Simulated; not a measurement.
Born–Oppenheimer molecular dynamics of a periodic cell of 23 atoms, H₁₅Br₄N₄ (host H4BrN, host structure P-43m, one H atom removed). It starts from an unrelaxed structure (largest force component 0.66 eV/Å).

Computed with DFT PBE-D3(BJ), scalar-relativistic, plane waves, PAW. Settings: cutoff 420 eV, k mesh 2x2x2, fermi-dirac smearing 0.05 eV, no spin polarisation.

```json
{"ensemble": "NVT, Nosé–Hoover chain", "time step": "0.5 fs", "steps asked": "200", "set temperature": "900 K", "thermostat": "time constant 5 fs, chain length 1", "seed": "847172"}
```

Frames 10 fs apart, positions in Å.

Velocities at 10.0 fs (Å/ps):

```
H -41.86 20.89 -29.92
H -15.81 11.87 -105.61
H 13.27 -5.21 -0.72
Br -2.53 8.51 6.69
N -5.95 5.04 -9.45
H 1.70 -18.25 57.76
H 32.14 3.25 -22.97
H -1.54 -28.72 35.99
H -28.02 4.31 13.48
Br -0.11 -3.87 -4.73
N 5.40 -9.19 4.39
H 13.93 -3.21 28.62
H -52.93 -14.01 -14.10
H -7.61 11.38 46.66
H 24.88 -12.45 -16.08
Br 2.56 -1.56 -5.78
N -7.74 0.49 7.64
H -17.82 -18.75 -55.76
H 21.34 -0.70 68.65
H 28.83 42.23 24.74
H 33.58 -23.50 23.63
Br 1.93 -2.56 5.25
N -2.58 2.93 -14.59
```

```xyz
23
Lattice="-4.0800 4.0800 4.0800 4.0800 -4.0800 4.0800 4.0800 4.0800 -4.0800" Properties=species:S:1:pos:R:3 time_fs=10.0 energy_less_start_eV=0.454 T=1342
H 0.222 0.909 0.455
H 0.252 3.542 3.189
H 3.435 0.583 3.531
Br 2.020 2.108 2.093
N -0.031 0.026 -0.025
H 0.694 0.249 4.870
H 0.553 3.493 -0.541
H 3.403 3.581 -3.517
H 3.266 0.638 -0.478
Br 2.039 2.009 -2.078
N 0.025 -0.072 4.128
H 0.606 4.717 0.635
H 0.513 -0.776 3.501
H 3.713 -0.609 0.593
H 3.523 -3.840 3.186
Br 2.060 -2.052 1.994
N -0.003 4.103 0.062
H 4.839 0.551 0.271
H -3.297 3.507 3.733
H -0.648 3.488 0.675
H -0.446 0.704 3.627
Br -2.025 2.019 2.082
N 4.032 0.021 -0.141
23
Lattice="-4.0800 4.0800 4.0800 4.0800 -4.0800 4.0800 4.0800 4.0800 -4.0800" Properties=species:S:1:pos:R:3 time_fs=20.0 energy_less_start_eV=1.382 T=881
H -0.079 1.016 0.257
H -0.009 3.644 2.983
H 3.463 0.669 3.609
Br 1.995 2.192 2.158
N -0.087 0.044 -0.080
H 0.588 -0.136 5.110
H 0.599 3.547 -0.417
H 3.417 3.606 -3.543
H 3.222 0.734 -0.352
Br 2.038 1.972 -2.124
N 0.089 -0.162 4.185
H 0.619 4.730 0.635
H 0.113 -0.959 3.538
H 3.788 -0.537 0.489
H 3.687 -4.085 3.012
Br 2.085 -2.067 1.936
N -0.024 4.117 0.123
H 4.832 0.635 -0.181
H -3.228 3.767 4.261
H -0.606 3.562 0.855
H -0.277 0.703 3.795
Br -2.005 1.994 2.134
N 3.977 0.031 -0.299
23
Lattice="-4.0800 4.0800 4.0800 4.0800 -4.0800 4.0800 4.0800 4.0800 -4.0800" Properties=species:S:1:pos:R:3 time_fs=30.0 energy_less_start_eV=1.905 T=815
H -0.433 1.048 -0.038
H -0.285 3.549 2.990
H 3.391 0.584 3.631
Br 1.974 2.263 2.213
N -0.126 0.060 -0.068
H 0.689 -0.519 5.095
H 0.461 3.526 -0.430
H 3.268 3.631 -3.693
H 3.114 0.708 -0.473
Br 2.036 1.943 -2.163
N 0.118 -0.239 4.229
H 0.578 4.762 0.732
H -0.100 -1.054 3.649
H 3.967 -0.543 0.347
H 3.898 -4.388 3.046
Br 2.107 -2.079 1.885
N -0.011 4.151 0.176
H 4.882 0.535 -0.456
H -3.238 3.923 4.296
H -0.701 3.518 0.753
H -0.169 0.678 3.998
Br -1.986 1.971 2.177
N 3.929 0.080 -0.408
23
Lattice="-4.0800 4.0800 4.0800 4.0800 -4.0800 4.0800 4.0800 4.0800 -4.0800" Properties=species:S:1:pos:R:3 time_fs=40.0 energy_less_start_eV=1.783 T=1116
H -0.615 0.943 -0.386
H -0.574 3.418 2.945
H 3.467 0.775 3.705
Br 1.950 2.346 2.279
N -0.194 0.051 -0.070
H 0.902 -0.735 4.988
H 0.604 3.657 -0.345
H 3.321 3.551 -3.586
H 3.182 0.849 -0.472
Br 2.030 1.912 -2.211
N 0.142 -0.380 4.283
H 0.582 4.708 0.759
H -0.456 -0.827 3.608
H 3.981 -0.167 0.408
H 4.124 -4.535 3.128
Br 2.135 -2.089 1.821
N -0.043 4.156 0.186
H 4.752 0.584 -0.979
H -3.484 4.302 4.679
H -0.635 3.547 0.880
H -0.004 0.593 4.292
Br -1.961 1.943 2.228
N 3.882 0.090 -0.515
23
Lattice="-4.0800 4.0800 4.0800 4.0800 -4.0800 4.0800 4.0800 4.0800 -4.0800" Properties=species:S:1:pos:R:3 time_fs=50.0 energy_less_start_eV=1.716 T=660
H -0.835 0.697 -0.623
H -0.839 3.253 3.241
H 3.399 0.717 3.707
Br 1.933 2.409 2.330
N -0.231 0.040 -0.043
H 0.850 -1.206 4.617
H 0.491 3.634 -0.436
H 3.147 3.584 -3.608
H 3.150 0.906 -0.602
Br 2.023 1.894 -2.249
N 0.145 -0.459 4.318
H 0.559 4.752 0.811
H -0.550 -0.881 3.739
H 4.307 -0.001 0.280
H 4.452 -4.665 3.456
Br 2.157 -2.095 1.770
N -0.033 4.176 0.195
H 4.690 0.386 -1.262
H -3.692 4.696 4.635
H -0.691 3.481 0.705
H 0.180 0.478 4.609
Br -1.940 1.919 2.268
N 3.836 0.142 -0.570
23
Lattice="-4.0800 4.0800 4.0800 4.0800 -4.0800 4.0800 4.0800 4.0800 -4.0800" Properties=species:S:1:pos:R:3 time_fs=60.0 energy_less_start_eV=2.703 T=1021
H -0.672 0.215 -0.957
H -0.879 3.194 3.402
H 3.358 0.750 3.716
Br 1.920 2.467 2.376
N -0.270 0.061 -0.013
H 0.876 -1.359 4.440
H 0.522 3.698 -0.486
H 3.284 3.453 -3.425
H 3.181 0.990 -0.674
Br 2.007 1.884 -2.289
N 0.127 -0.589 4.333
H 0.613 4.748 0.746
H -0.709 -0.475 3.823
H 4.385 0.233 0.229
H 4.651 -4.634 3.832
Br 2.180 -2.099 1.721
N -0.048 4.166 0.142
H 4.428 0.025 -1.517
H -4.073 4.957 4.670
H -0.625 3.497 0.780
H 0.340 0.211 4.870
Br -1.919 1.888 2.308
N 3.822 0.206 -0.561
23
Lattice="-4.0800 4.0800 4.0800 4.0800 -4.0800 4.0800 4.0800 4.0800 -4.0800" Properties=species:S:1:pos:R:3 time_fs=70.0 energy_less_start_eV=2.460 T=788
H -0.648 -0.102 -0.908
H -0.963 3.562 3.953
H 3.292 0.734 3.729
Br 1.905 2.530 2.426
N -0.243 0.044 0.056
H 0.566 -1.560 3.933
H 0.431 3.636 -0.604
H 3.078 3.505 -3.437
H 3.280 1.081 -0.781
Br 1.982 1.881 -2.338
N 0.093 -0.713 4.381
H 0.669 4.798 0.517
H -0.587 -0.337 3.766
H 4.425 0.415 0.197
H 4.829 -4.226 4.408
Br 2.206 -2.101 1.662
N -0.059 4.156 0.055
H 4.516 0.026 -1.409
H -4.626 5.097 4.342
H -0.501 3.474 0.769
H 0.593 -0.187 5.049
Br -1.894 1.847 2.355
N 3.795 0.232 -0.533
23
Lattice="-4.0800 4.0800 4.0800 4.0800 -4.0800 4.0800 4.0800 4.0800 -4.0800" Properties=species:S:1:pos:R:3 time_fs=80.0 energy_less_start_eV=2.089 T=744
H -0.101 -0.431 -0.780
H -0.867 3.612 3.982
H 3.212 0.604 3.658
Br 1.897 2.567 2.455
N -0.266 0.060 0.119
H 0.570 -1.414 3.679
H 0.291 3.614 -0.756
H 3.282 3.414 -3.232
H 3.209 1.012 -0.922
Br 1.959 1.884 -2.373
N 0.039 -0.829 4.401
H 0.687 4.770 0.454
H -0.359 -0.018 3.935
H 4.377 0.656 0.261
H 4.772 -3.963 4.623
Br 2.223 -2.098 1.621
N -0.052 4.145 -0.025
H 4.373 -0.438 -1.142
H -4.787 5.078 4.225
H -0.506 3.514 0.714
H 0.797 -0.385 4.907
Br -1.876 1.816 2.384
N 3.805 0.296 -0.439
23
Lattice="-4.0800 4.0800 4.0800 4.0800 -4.0800 4.0800 4.0800 4.0800 -4.0800" Properties=species:S:1:pos:R:3 time_fs=90.0 energy_less_start_eV=1.976 T=1220
H 0.206 -0.429 -0.576
H -0.891 3.933 4.372
H 3.302 0.745 3.633
Br 1.889 2.599 2.479
N -0.204 0.056 0.247
H 0.436 -1.074 3.373
H 0.393 3.588 -0.794
H 3.235 3.385 -3.256
H 3.319 0.818 -1.096
Br 1.926 1.893 -2.413
N 0.016 -0.915 4.378
H 0.729 4.728 0.200
H -0.327 0.027 4.269
H 4.186 0.985 0.290
H 4.543 -3.469 4.940
Br 2.241 -2.088 1.577
N -0.081 4.104 -0.137
H 4.628 -0.278 -0.735
H -5.003 4.739 3.823
H -0.399 3.464 0.660
H 0.820 -0.838 4.992
Br -1.856 1.778 2.413
N 3.793 0.307 -0.284
```

Of the whole run (100 fs, mean temperature of the second half 908 K): The conserved energy stayed within 1.1 meV per atom of its start (net change 0.49 meV per atom), so the integration is sound. A run of 0.1 ps of so small a system gives no equilibrium averages. Limits of this set-up: coarse k mesh, odd electron count without spin.

The run took 11 min on 1 thread of Arm Neoverse V2, with other jobs on the host, peak memory 0.56 GiB.
